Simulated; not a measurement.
# CoIr3F: from a guess to a relaxed structure

The task: take a trial cell of CoIr3F to zero force and stress.

Method: DFT PBE, scalar-relativistic, plane waves, PAW.

## (1) The structure to begin with

The structure is cubic, space group Pm-3m (No. 221). Conventional cell: a = 4.033 Å, b = 4.033 Å, c = 4.033 Å, α = 90.00°, β = 90.00°, γ = 90.00°. Around Co (site symmetry m-3m) lie 12 Ir at 2.85 Å. Around Ir (site symmetry 4/mmm) lie 2 F at 2.02 Å. Around F (site symmetry m-3m) lie 6 Ir at 2.02 Å.

Coordinates:

```
CELL_PARAMETERS angstrom
4.03297 0.00000 0.00000
0.00000 4.03297 0.00000
0.00000 0.00000 4.03297
ATOMIC_POSITIONS crystal
Co 0.00000 0.00000 0.00000
Ir 0.00000 0.50000 0.50000
Ir 0.50000 0.00000 0.50000
Ir 0.50000 0.50000 0.00000
F 0.50000 0.50000 0.50000
```

Recipe of the guess: species swapped into a database cell of Ca3PbO (Pm-3m, No. 221), with Ir on the Ca sites, Co on the Pb sites and F on the O sites. The dimensions are guesses.

## (2) The guess as it stands, on a coarse mesh

File input.yaml:

```yaml
crystal:
  lattice:
    - [4.03297111, 0.0, 0.0]
    - [0.0, 4.03297111, 0.0]
    - [0.0, 0.0, 4.03297111]
  atoms:
    - { symbol: Co, position: [0.0, 0.0, 0.0], spin: -3.0 }
    - { symbol: Ir, position: [0.0, 0.5, 0.5], spin: -1.0 }
    - { symbol: Ir, position: [0.5, 0.0, 0.5], spin: 1.0 }
    - { symbol: Ir, position: [0.5, 0.5, 0.0], spin: -1.0 }
    - { symbol: F, position: [0.5, 0.5, 0.5] }
basis:
  ecutwfc: 420
kpoints:
  mp_grid: { grid: [4, 4, 4] }
hamiltonian:
  xc: pbe
scf:
  occupations: { method: gaussian, width: 0.1 }
  lower_state_search: "off"
output:
  forces: true
  stress: true
  eigenvalues: true
  populations: true
magnetization:
  spin_polarized: true
```

Started as:

```
> dft run input.yaml --threads 1 --pin off --max-ram 2048MiB --backend cpu --events-out ev --progress --plain --runs-dir out
```

The program printed, cut to the lines that bear on the results:

```text
Warning: RAYON_NUM_THREADS=1 ignored (pool sized by the plan → 1); use --threads N
[...]
Pseudopotentials: kind: paw
Pseudopotential: Co, paw, valence charge 17, recommended cutoff 420 eV (normal), Co.paw
Pseudopotential: Ir, paw, valence charge 17, recommended cutoff 420 eV (normal), Ir.paw
Pseudopotential: F, paw, valence charge 7, recommended cutoff 420 eV (normal), F.paw
Functional definition: PBE
[...]
Crystal: 5 atoms, lattice volume = 65.596 Å³
Basis set: ecut = 420 eV, 1309 PW (Γ), exchange–correlation on 54×54×54 points (8 copies of the dense FFT grid, shifted against one another)
Bands: 49, of which v1, the nominal top of the filled ones, is band 38 counted from 1 (37 counted from 0)
Symmetry: 16 space group operations
Space group: P4/mmm (ITA 123), of the structure as read, at distance tolerance 4.0e-5 Å
Magnetic group: BNS 123.339 (UNI 999), of the structure as read, at distance tolerance 4.0e-5 Å
k-points: 18 of 64
[...]
Starting moments: Σ|m| = 6 μB on 4 of 5 sites
[...]
SCF iter   1: F=—  HF=-41768.953596 eV  |F-HF|=—  |Δ(HF+E_count)|=         —  Δρ=4.25e-1 (↑4.25e-1 ↓1.92e-1)  dr2=2.46e2  dr2_m=1.60e1  M=-0.295 μB ∫|m|=0.992 μB  β_m=0.30  ethr=3.10e-3  ⟨swp⟩=5.9  Hψ=5974  notcnv=0  defer=1
[...]
spin=Collinear: Kerker preconditioning applied to the charge; magnetization (m = ρ↑ − ρ↓) channel mixes plain (no charge-response kernel on spin).
[...]
SCF converged after 26 iterations
Magnetization: -4.6645 μB (35.1677 up, 39.8323 down)
Absolute magnetization: 4.8355 μB (∫|ρ↑−ρ↓|, with the PAW one-centre terms)
Spin contamination: 0.0534 ħ² per cell (⟨S²⟩ above its minimum at these occupations)
Per-site moments (μB) at R_I (Å): [(-2.0887553898464515, 1.1763432533368057), (-0.6144222616786036, 0.8318002914375), (-0.614424386651108, 0.8318002914375), (-0.6144222616786041, 0.8318002914375), (-0.14989708912681007, 0.8318002914375)]
Free energy (F): -41729.364650 eV
[...]
E sigma→0 (E₀):  -41729.354120 eV
Entropy (-TS):   -0.021060 eV (-4.212 meV/atom)
Fermi energy:    20.632232 eV
[...]
--- Forces (eV/Å), atoms counted from 1 ---
  atom   1  Co    -0.00000000     0.00000000     0.00000000
  atom   2  Ir     0.00000000     0.00000000     0.00000000
  atom   3  Ir     0.00000000     0.00000000     0.00000000
  atom   4  Ir     0.00000000     0.00000000     0.00000000
  atom   5  F      0.00000000     0.00000000     0.00000000
[...]
--- Stress (GPa, compression-positive) ---
       30.206833       0.000000       0.000000
        0.000000      30.206890       0.000000
        0.000000       0.000000      30.206833
  P = ⅓ Tr σ = 30.2069 GPa (302.069 kbar)
--- Band table (eV; the first three rows and the last of 36) ---
[...]
--- Löwdin populations: 5 sites ---
  site symbol       q [e]    m [muB]
     0     Co     16.5379    -2.0285
     1     Ir     16.7979    -0.8570
     2     Ir     16.7979    -0.8570
     3     Ir     16.7979    -0.8570
     4      F      7.2867    -0.1511
  spilling = 0.010423 (of n_electrons = 75.000000)
```

It took 18 s on 1 thread of Arm Neoverse V1, shared host; peak memory 0.38 GiB.

By site:

```csv
atom,moment in the atom's sphere (μB),Löwdin electrons
Co1,-2.09,16.54
Ir2,-0.61,16.80
Ir3,-0.61,16.80
Ir4,-0.61,16.80
F5,-0.15,7.29
```

The Löwdin counts miss 0.78 of the 75 electrons, which the atomic orbitals do not span, so they are no charges.

From the probe: pressure 30.2 GPa, largest force 0.00 eV/Å, gap on this mesh none (metal). A guess like this is first relaxed loosely on the coarse mesh.

## (3) Coarse relaxation

Edit input.yaml of step 2 so:

```diff
@@ -27 +27,6 @@
   spin_polarized: true
+relax:
+  adjacent_minimum: "off"
+  f_tol: 0.04
+  max_steps: 70
+  cell: { stress_tol: 0.4 }
```

Started as:

```
> dft run input.yaml --threads 1 --pin off --max-ram 2048MiB --backend cpu --events-out ev --progress --plain --runs-dir out
```

The program printed:

```text
Warning: RAYON_NUM_THREADS=1 ignored (pool sized by the plan → 1); use --threads N
Engine: dft, aarch64-unknown-linux-gnu
[... 5 set-up lines as earlier in the session ...]
  parameter kappa = 0.804
  parameter beta = 0.06672455060314922
  exchange = pbe_x(kappa = kappa, mu = beta*pi^2/3)
  correlation = pbe_c(beta = beta)
Crystal: 5 atoms, lattice volume = 65.596 Å³
Basis set: ecut = 420 eV, 1309 PW (Γ), exchange–correlation on 54×54×54 points (8 copies of the dense FFT grid, shifted against one another)
Bands: 49, of which v1, the nominal top of the filled ones, is band 38 counted from 1 (37 counted from 0)
[... 2 set-up lines as earlier in the session ...]
Magnetic group: BNS 123.339 (UNI 999), of the structure as read, at distance tolerance 4.0e-5 Å
k-points: 18 of 64
Non-local potential: Co, projectors of the file, l = 0: 3, l = 1: 2, l = 2: 3, l = 3: 1
Non-local potential: Ir, projectors of the file, l = 0: 3, l = 1: 2, l = 2: 2, l = 3: 1
Non-local potential: F, projectors of the file, l = 0: 2, l = 1: 2, l = 2: 1
PAW form: soft (Blöchl's): semilocal exchange-correlation on the pseudo side does not see the compensation charge
PAW one-centre angular grid: Co, 590 points (default); XC on 64 Gauss nodes
PAW one-centre angular grid: Ir, 590 points (default); XC on 64 Gauss nodes
PAW one-centre angular grid: F, 110 points (default); XC on 64 Gauss nodes
Initial density: superposition of atomic densities (chi_scale 0.1, normalization cell, long waves kept (reshape's long-wave potential 0.21 eV rms))
Starting moments: Σ|m| = 6 μB on 4 of 5 sites
Initial wavefunctions: pseudopotential atomic-orbital guess
Functional: x = pbe(κ = 0.804, μ = 0.2195149727645171), c = pbe(β = 0.06672455060314922)
SCF iter   1: F=—  HF=-41768.953596 eV  |F-HF|=—  |Δ(HF+E_count)|=         —  Δρ=4.25e-1 (↑4.25e-1 ↓1.92e-1)  dr2=2.46e2  dr2_m=1.60e1  M=-0.295 μB ∫|m|=0.992 μB  β_m=0.30  ethr=3.10e-3  ⟨swp⟩=5.9  Hψ=5974  notcnv=0  defer=1
preconditioner: auto → Kerker (q_TF=auto, 2.790 Å⁻¹)  [metal: Δε(μ)=0.002 eV  Ē_g=11.127 eV  σ=0.100 eV  W_gap=0.01  n_scr=26 (ndim 8)  ℏωp=30.1 eV  f_vac=0.000  D(μ)=3.04/eV (n_scr^D=26)]
spin=Collinear: Kerker preconditioning applied to the charge; magnetization (m = ρ↑ − ρ↓) channel mixes plain (no charge-response kernel on spin).
SCF iter   2: F=—  HF=-41735.520509 eV  |F-HF|=—  |Δ(HF+E_count)|=    3.34e1  Δρ=1.32e-1 (↑1.32e-1 ↓7.68e-2)  dr2=3.92e1  dr2_m=3.93e0  M=-1.244 μB ∫|m|=1.676 μB  β_m=0.30  ethr=3.10e-3  ⟨swp⟩=4.0  Hψ=4790  notcnv=0  defer=150
SCF iter   3: F=—  HF=-41732.246135 eV  |F-HF|=—  |Δ(HF+E_count)|=    3.27e0  Δρ=2.42e-1 (↑2.42e-1 ↓1.11e-1)  dr2=5.18e1  dr2_m=3.35e0  M=-3.620 μB ∫|m|=3.772 μB  β_m=0.30  ethr=3.10e-3  ⟨swp⟩=3.0  Hψ=3113  notcnv=0  defer=154
SCF iter   4: F=—  HF=-41733.927989 eV  |F-HF|=—  |Δ(HF+E_count)|=    1.68e0  Δρ=2.19e-1 (↑2.19e-1 ↓5.29e-2)  dr2=6.01e1  dr2_m=5.83e0  M=-0.489 μB ∫|m|=0.879 μB  β_m=0.30  ethr=3.10e-3  ⟨swp⟩=3.1  Hψ=3894  notcnv=0  defer=131
SCF iter   5: F=—  HF=-41729.717048 eV  |F-HF|=—  |Δ(HF+E_count)|=    4.21e0  Δρ=6.38e-2 (↑6.38e-2 ↓4.21e-2)  dr2=9.05e0  dr2_m=2.20e-1  M=-2.286 μB ∫|m|=2.357 μB  β_m=0.30  ethr=3.10e-3  ⟨swp⟩=2.6  Hψ=2917  notcnv=0  defer=156
SCF iter   6: F=—  HF=-41729.577178 eV  |F-HF|=—  |Δ(HF+E_count)|=   1.40e-1  Δρ=1.45e-1 (↑1.45e-1 ↓2.84e-2)  dr2=1.47e1  dr2_m=3.29e0  M=-3.475 μB ∫|m|=3.535 μB  β_m=0.30  ethr=3.10e-3  ⟨swp⟩=2.6  Hψ=2296  notcnv=0  defer=132
SCF iter   7: F=—  HF=-41729.338608 eV  |F-HF|=—  |Δ(HF+E_count)|=   2.39e-1  Δρ=3.36e-2 (↑3.36e-2 ↓3.16e-2)  dr2=2.48e0  dr2_m=8.64e-2  M=-2.906 μB ∫|m|=2.986 μB  β_m=0.30  ethr=3.10e-3  ⟨swp⟩=2.1  Hψ=2190  notcnv=0  defer=133
SCF iter   8: F=—  HF=-41729.233349 eV  |F-HF|=—  |Δ(HF+E_count)|=   1.05e-1  Δρ=3.85e-2 (↑3.85e-2 ↓2.35e-2)  dr2=2.11e-1  dr2_m=5.66e-1  M=-3.437 μB ∫|m|=3.503 μB  β_m=1.00  ethr=3.10e-3  ⟨swp⟩=2.0  Hψ=2115  notcnv=0  defer=131
SCF iter   9: F=—  HF=-41729.272873 eV  |F-HF|=—  |Δ(HF+E_count)|=   3.95e-2  Δρ=4.34e-2 (↑4.34e-2 ↓6.41e-3)  dr2=1.51e0  dr2_m=2.25e-1  M=-3.519 μB ∫|m|=3.632 μB  β_m=0.30  ethr=2.81e-4  ⟨swp⟩=2.1  Hψ=3155  notcnv=0  defer=125
SCF iter  10: F=—  HF=-41729.274288 eV  |F-HF|=—  |Δ(HF+E_count)|=   1.41e-3  Δρ=9.06e-3 (↑7.01e-3 ↓9.06e-3)  dr2=3.97e-2  dr2_m=2.80e-2  M=-3.828 μB ∫|m|=3.932 μB  β_m=1.00  ethr=2.81e-4  ⟨swp⟩=1.9  Hψ=2123  notcnv=0  defer=126
SCF iter  11: F=—  HF=-41729.304439 eV  |F-HF|=—  |Δ(HF+E_count)|=   3.02e-2  Δρ=6.75e-3 (↑6.30e-3 ↓6.75e-3)  dr2=2.45e-3  dr2_m=2.38e-2  M=-4.117 μB ∫|m|=4.235 μB  β_m=1.00  ethr=5.30e-5  ⟨swp⟩=2.2  Hψ=2120  notcnv=0  defer=126
SCF iter  12: F=—  HF=-41729.320896 eV  |F-HF|=—  |Δ(HF+E_count)|=   1.65e-2  Δρ=8.89e-3 (↑8.89e-3 ↓4.28e-3)  dr2=5.35e-2  dr2_m=1.71e-2  M=-4.336 μB ∫|m|=4.462 μB  β_m=1.00  ethr=3.27e-6  ⟨swp⟩=2.0  Hψ=2919  notcnv=0  defer=126
SCF iter  13: F=—  HF=-41729.331224 eV  |F-HF|=—  |Δ(HF+E_count)|=   1.03e-2  Δρ=3.30e-3 (↑2.03e-3 ↓3.30e-3)  dr2=9.26e-3  dr2_m=2.39e-3  M=-4.422 μB ∫|m|=4.559 μB  β_m=0.30  ethr=3.27e-6  ⟨swp⟩=2.2  Hψ=2822  notcnv=0  defer=126
SCF iter  14: F=—  HF=-41729.345337 eV  |F-HF|=—  |Δ(HF+E_count)|=   1.41e-2  Δρ=2.67e-3 (↑2.03e-3 ↓2.67e-3)  dr2=4.48e-3  dr2_m=2.29e-3  M=-4.455 μB ∫|m|=4.597 μB  β_m=0.30  ethr=3.27e-6  ⟨swp⟩=2.0  Hψ=2877  notcnv=0  defer=126
SCF iter  15: F=—  HF=-41729.353064 eV  |F-HF|=—  |Δ(HF+E_count)|=   7.73e-3  Δρ=2.03e-3 (↑1.99e-3 ↓2.03e-3)  dr2=1.22e-4  dr2_m=2.38e-3  M=-4.477 μB ∫|m|=4.623 μB  β_m=0.30  ethr=3.27e-6  ⟨swp⟩=2.0  Hψ=2568  notcnv=0  defer=126
Mixer restart at iter 15: flushing history
spin-set hold released at iteration 15 (site moments' squared step at or under half its running peak, from the soft ceiling on): the magnetisation degrees of freedom join the quasi-Newton model from the next iteration; the mixer history was flushed
SCF iter  16: F=—  HF=-41729.357415 eV  |F-HF|=—  |Δ(HF+E_count)|=   4.35e-3  Δρ=1.94e-3 (↑1.86e-3 ↓1.94e-3)  dr2=7.31e-4  dr2_m=2.00e-3  M=-4.509 μB ∫|m|=4.659 μB  β_m=0.63  ethr=1.63e-7  ⟨swp⟩=2.0  Hψ=3044  notcnv=0  defer=126
SCF iter  17: F=—  HF=-41729.367069 eV  |F-HF|=—  |Δ(HF+E_count)|=   9.65e-3  Δρ=1.08e-2 (↑1.08e-2 ↓1.98e-3)  dr2=9.53e-2  dr2_m=1.20e-2  M=-4.538 μB ∫|m|=4.704 μB  β_m=0.33  ethr=1.63e-7  ⟨swp⟩=3.0  Hψ=3576  notcnv=0  defer=126  recentre
SCF iter  18: F=—  HF=-41729.363685 eV  |F-HF|=—  |Δ(HF+E_count)|=   3.38e-3  Δρ=1.92e-3 (↑1.92e-3 ↓1.33e-3)  dr2=1.60e-3  dr2_m=1.30e-3  M=-4.602 μB ∫|m|=4.763 μB  β_m=0.56  ethr=1.63e-7  ⟨swp⟩=2.9  Hψ=3522  notcnv=0  defer=126
SCF iter  19: F=—  HF=-41729.364579 eV  |F-HF|=—  |Δ(HF+E_count)|=   8.94e-4  Δρ=1.98e-3 (↑1.98e-3 ↓1.96e-4)  dr2=2.64e-3  dr2_m=5.59e-4  M=-4.637 μB ∫|m|=4.806 μB  β_m=0.78  ethr=1.63e-7  ⟨swp⟩=2.1  Hψ=3088  notcnv=0  defer=126
SCF iter  20: F=—  HF=-41729.364693 eV  |F-HF|=—  |Δ(HF+E_count)|=   1.14e-4  Δρ=2.17e-3 (↑2.17e-3 ↓3.25e-4)  dr2=3.80e-3  dr2_m=5.32e-4  M=-4.644 μB ∫|m|=4.814 μB  β_m=0.89  ethr=1.63e-7  ⟨swp⟩=2.1  Hψ=2271  notcnv=0  defer=126
SCF iter  21: F=—  HF=-41729.364606 eV  |F-HF|=—  |Δ(HF+E_count)|=   8.60e-5  Δρ=9.25e-4 (↑9.25e-4 ↓1.75e-4)  dr2=7.51e-4  dr2_m=9.38e-5  M=-4.657 μB ∫|m|=4.828 μB  β_m=0.80  ethr=1.63e-7  ⟨swp⟩=2.0  Hψ=2195  notcnv=0  defer=126
SCF iter  22: F=—  HF=-41729.364579 eV  |F-HF|=—  |Δ(HF+E_count)|=   2.75e-5  Δρ=2.41e-4 (↑2.41e-4 ↓5.78e-5)  dr2=5.30e-5  dr2_m=5.50e-6  M=-4.666 μB ∫|m|=4.836 μB  β_m=0.90  ethr=1.63e-7  ⟨swp⟩=2.0  Hψ=1960  notcnv=0  defer=126
SCF iter  23: F=—  HF=-41729.364651 eV  |F-HF|=—  |Δ(HF+E_count)|=   7.16e-5  Δρ=1.05e-4 (↑1.05e-4 ↓3.05e-5)  dr2=1.05e-5  dr2_m=1.06e-6  M=-4.665 μB ∫|m|=4.835 μB  β_m=0.75  ethr=7.07e-8  ⟨swp⟩=2.0  Hψ=2051  notcnv=0  defer=126
SCF iter  24: F=—  HF=-41729.364650 eV  |F-HF|=—  |Δ(HF+E_count)|=   3.06e-7  Δρ=7.56e-6 (↑7.56e-6 ↓6.24e-6)  dr2=4.18e-8  dr2_m=1.41e-8  M=-4.664 μB ∫|m|=4.835 μB  β_m=0.87  ethr=1.40e-8  ⟨swp⟩=1.0  Hψ=1636  notcnv=0  defer=126
SCF iter  25: F=—  HF=-41729.364650 eV  |F-HF|=—  |Δ(HF+E_count)|=   1.39e-8  Δρ=1.12e-5 (↑1.12e-5 ↓3.03e-6)  dr2=1.11e-7  dr2_m=1.32e-8  M=-4.664 μB ∫|m|=4.835 μB  β_m=0.87  ethr=5.57e-11  ⟨swp⟩=2.1  Hψ=2475  notcnv=0  defer=126
SCF iter  26: F=-41729.364650 eV  HF=-41729.364650 eV  |F-HF|=4.63e-9  |Δ(HF+E_count)|=   4.18e-9  Δρ=2.19e-6 (↑2.19e-6 ↓1.40e-6)  dr2=5.45e-9  dr2_m=4.40e-10  M=-4.665 μB ∫|m|=4.835 μB  ethr=5.57e-11  ⟨swp⟩=8.6  Hψ=6201  notcnv=0
SCF 1 converged in 26 iterations: F = -41729.364650 eV  dr2 = 5.45e-9
relax step   1: F+E_penalty+E_count = -41729.36465034 eV  Δ(F+E_penalty+E_count) = +0.000e0 eV  max|allowed force component| = 1.931e-28 eV/Å  Δτ_max = 0.0000 Å  P = +30.207 GPa  Ω = 65.596 Å³  (26 SCF iters, dr2 threshold 1.00e-7 eV, accepted)
[... from here on, the SCF cycles and remarks between the steps are left out ...]
relax step   2: F+E_penalty+E_count = -41730.08328035 eV  Δ(F+E_penalty+E_count) = -7.186e-1 eV  max|allowed force component| = 3.660e-29 eV/Å  Δτ_max = 0.0000 Å  P = -2.619 GPa  Ω = 75.664 Å³  energy of the carried Pulay correction = -1.293e-2 eV  (18 SCF iters, dr2 threshold 5.00e-7 eV, accepted)
relax step   3: F+E_penalty+E_count = -41730.09364133 eV  Δ(F+E_penalty+E_count) = -1.036e-2 eV  max|allowed force component| = 8.520e-30 eV/Å  Δτ_max = 0.0000 Å  P = -0.602 GPa  Ω = 74.750 Å³  energy of the carried Pulay correction = -1.183e-2 eV  (14 SCF iters, dr2 threshold 5.00e-7 eV, accepted)
relax step   4: F+E_penalty+E_count = -41730.09444461 eV  Δ(F+E_penalty+E_count) = -8.033e-4 eV  max|allowed force component| = 1.104e-29 eV/Å  Δτ_max = 0.0000 Å  P = -0.011 GPa  Ω = 74.493 Å³  energy of the carried Pulay correction = -1.152e-2 eV  (9 SCF iters, dr2 threshold 5.00e-7 eV, accepted)
relax step   5: F+E_penalty+E_count = -41730.11927348 eV  Δ(F+E_penalty+E_count) = -2.483e-2 eV  max|allowed force component| = 4.418e-30 eV/Å  Δτ_max = 0.0000 Å  P = +0.611 GPa  Ω = 74.493 Å³  stress off target by 6.11e-1 GPa  SCF on the basis re-selected at this cell (its energy is not comparable with the rows above)  (10 SCF iters)
relax step   6: F+E_penalty+E_count = -41730.11945768 eV  Δ(F+E_penalty+E_count) = -1.842e-4 eV  max|allowed force component| = 2.177e-29 eV/Å  Δτ_max = 0.0000 Å  P = +0.037 GPa  Ω = 74.757 Å³  energy of the carried Pulay correction = -3.488e-4 eV  (11 SCF iters, dr2 threshold 5.00e-7 eV, accepted)
relax step   7: F+E_penalty+E_count = -41730.11957655 eV  Δ(F+E_penalty+E_count) = -1.189e-4 eV  max|allowed force component| = 3.739e-29 eV/Å  Δτ_max = 0.0000 Å  P = +0.037 GPa  Ω = 74.757 Å³  stress off target by 3.69e-2 GPa  SCF on the basis re-selected at this cell (its energy is not comparable with the rows above)  (5 SCF iters)
basis re-selected at this cell: Δ(F+E_penalty+E_count) = -1.189e-4 eV, ΔP = +0.000 GPa vs the last step (what re-selecting the basis moved, of the pressure what is left beyond the Pulay correction that the steps carried, after the strain that the cell walked since its last selection, with what the two solves' SCF thresholds leave and, on support functions, any second-order correction that the steps lacked; it is no measure of the basis error at this ecutwfc). This SCF's stress stands 3.69e-2 GPa from its target on what of the cell is left free (relax.cell.stress_tol is 4.00e-1 GPa) and its largest allowed force component is 3.74e-29 eV/Å (relax.f_tol is 4.00e-2 eV/Å): within both
SCF converged after 5 iterations
Magnetization: -5.0645 μB (34.9678 up, 40.0322 down)
Absolute magnetization: 5.2894 μB (∫|ρ↑−ρ↓|, with the PAW one-centre terms)
Spin contamination: 0.0679 ħ² per cell (⟨S²⟩ above its minimum at these occupations)
Per-site moments (μB) at R_I (Å): [(-2.192438437021303, 1.2287408781527454), (-0.7218885997029626, 0.8688510072629195), (-0.7218907125365979, 0.8688515801594184), (-0.7218885997029623, 0.8688510072629196), (-0.15062523536841327, 0.8688510072629195)]
Free energy (F): -41730.119577 eV
Harris-Foulkes:  -41730.119577 eV  (|F-HF|=9.46e-11)
Internal energy: -41730.094328 eV  (E = F + TS)
E sigma→0 (E₀):  -41730.106952 eV
Entropy (-TS):   -0.025248 eV (-5.050 meV/atom)
Fermi energy:    17.357874 eV
--- Per-component energies (eV) ---
  E_band       = -875.291510
  E_kinetic    = 2521.425741
  E_local      = -7990.022860  (includes V_loc(G=0)·N_el)
  E_nonlocal   = 757.897321
  E_hartree    = 3142.303486
  E_xc         = -1032.529849
  E_vxc        = -1193.957256  (∫ρ·V_xc dr)
  E_paw        = -29389.825693  (= ΣΔE_a)
  E_vpaw       = -1255.244964  (= ΣTr[D̂ρ^β])
  E_aug_tail   = 0.002136  (compensation charges beyond the density's cutoff)
  E_ewald      = -9739.344612
  E_smearing   = -0.025248  (= −TS)
  E_closure    = -0.000000  (closes the sum)
  Σ components = -41730.119577   (vs F -41730.119577, Δ=0.00e0)
--- Forces (eV/Å), atoms counted from 1 ---
  atom   1  Co    -0.00000000    -0.00000000     0.00000000
  atom   2  Ir     0.00000000     0.00000000     0.00000000
  atom   3  Ir    -0.00000000     0.00000000     0.00000000
  atom   4  Ir     0.00000000     0.00000000     0.00000000
  atom   5  F      0.00000000     0.00000000     0.00000000
  max |Σ_I F_I| component: 4.42e-29 eV/Å
--- Stress (GPa, compression-positive) ---
        0.036904      -0.000000      -0.000000
       -0.000000       0.036846      -0.000000
       -0.000000      -0.000000       0.036904
  P = ⅓ Tr σ = 0.0369 GPa (0.369 kbar)
--- Band table (eV; the first three rows and the last of 36) ---
  k-point 0 ↑: bands = ["-76.4841", "-74.3555", "-74.3376", "-74.3376", "-39.7981", "-39.7981", "-39.7981", "-31.5427", "-31.5427", "-31.5427", "-31.0174", "-31.0174", "-31.0174", "-31.0102", "-31.0102", "-31.0102", "-11.2583", "7.5994", "7.5994", "7.5994", "10.0365", "12.8334", "12.8334", "12.8334", "13.2250", "13.2250", "15.6745", "15.6745", "15.6745", "16.1087", "16.5407", "16.5407", "17.8852", "17.8852", "18.0909", "18.0909", "18.0909", "18.3270", "18.3270", "18.3270", "18.3698", "19.8938", "19.8939", "19.8939", "23.6989", "23.6989", "25.3205", "28.0363", "28.0363"]
[... 3 lines left out ...]
--- Relaxed structure (5 steps of the walk, 5 accepted, 2 SCFs on fresh bases) ---
  F+E_penalty+E_count = -41730.11957655 eV   max|allowed force component| = 3.739e-29 eV/Å   (the final SCF, on the basis selected at the relaxed cell)
  cell:  # Å, volume = 74.7574 Å³
    - [4.212610944305064, 0.0, 1.2037062152420224e-33]
    - [0.0, 4.2126137219850595, 0.0]
    - [1.5888922041194696e-33, 0.0, 4.212610944305065]
  atoms:
    - { symbol: Co, position: [-4.7372573689439355e-33, 0.0, 6.112596934511982e-34] }
    - { symbol: Ir, position: [2.903480780895587e-33, 0.49999999999999994, 0.5] }
    - { symbol: Ir, position: [0.5, 0.0, 0.5] }
    - { symbol: Ir, position: [0.5, 0.49999999999999994, -1.5281710797252583e-34] }
    - { symbol: F, position: [0.5, 0.49999999999999994, 0.5] }
--- Löwdin populations: 5 sites ---
  site symbol       q [e]    m [muB]
     0     Co     16.4828    -2.1347
     1     Ir     16.8077    -0.9615
     2     Ir     16.8077    -0.9615
     3     Ir     16.8077    -0.9615
     4      F      7.3328    -0.1492
  spilling = 0.010151 (of n_electrons = 75.000000)
```

Wall time 71 s (1 thread of Arm Neoverse V1, shared host); peak memory 0.43 GiB.

The steps of the relaxation:

```csv
step,energy from step 1 (eV/cell),largest force component (eV/Å),pressure (GPa),volume (Å³)
1,0.0000,0.0000,30.21,65.60
2,-0.7186,0.0000,-2.62,75.66
3,-0.7290,0.0000,-0.60,74.75
4,-0.7298,0.0000,-0.01,74.49
5,-0.7546,0.0000,0.61,74.49
6,-0.7548,0.0000,0.04,74.76
7,-0.7549,0.0000,0.04,74.76
```

Step 1 is the start. Steps 5, 7 each repeat the geometry before them on a plane-wave basis chosen anew, so the energy can jump there without any move.

|  | before | after | change |
| --- | --- | --- | --- |
| a (Å) | 4.033 | 4.213 | +4.5 % |
| b (Å) | 4.033 | 4.213 | +4.5 % |
| c (Å) | 4.033 | 4.213 | +4.5 % |
| volume (Å³/atom) | 13.12 | 14.95 | +14.0 % |
| shortest distance (Å) | 2.016 | 2.106 | +4.5 % |
| space group (0.01 Å) | Pm-3m | Pm-3m | same |

Per atom:

```csv
atom,moment in the atom's sphere (μB),Löwdin electrons
Co1,-2.19,16.48
Ir2,-0.72,16.81
Ir3,-0.72,16.81
Ir4,-0.72,16.81
F5,-0.15,7.33
```

The Löwdin counts miss 0.76 of the 75 electrons, which the atomic orbitals do not span, so they are no charges.

(Part 1 of 2 ends here.)
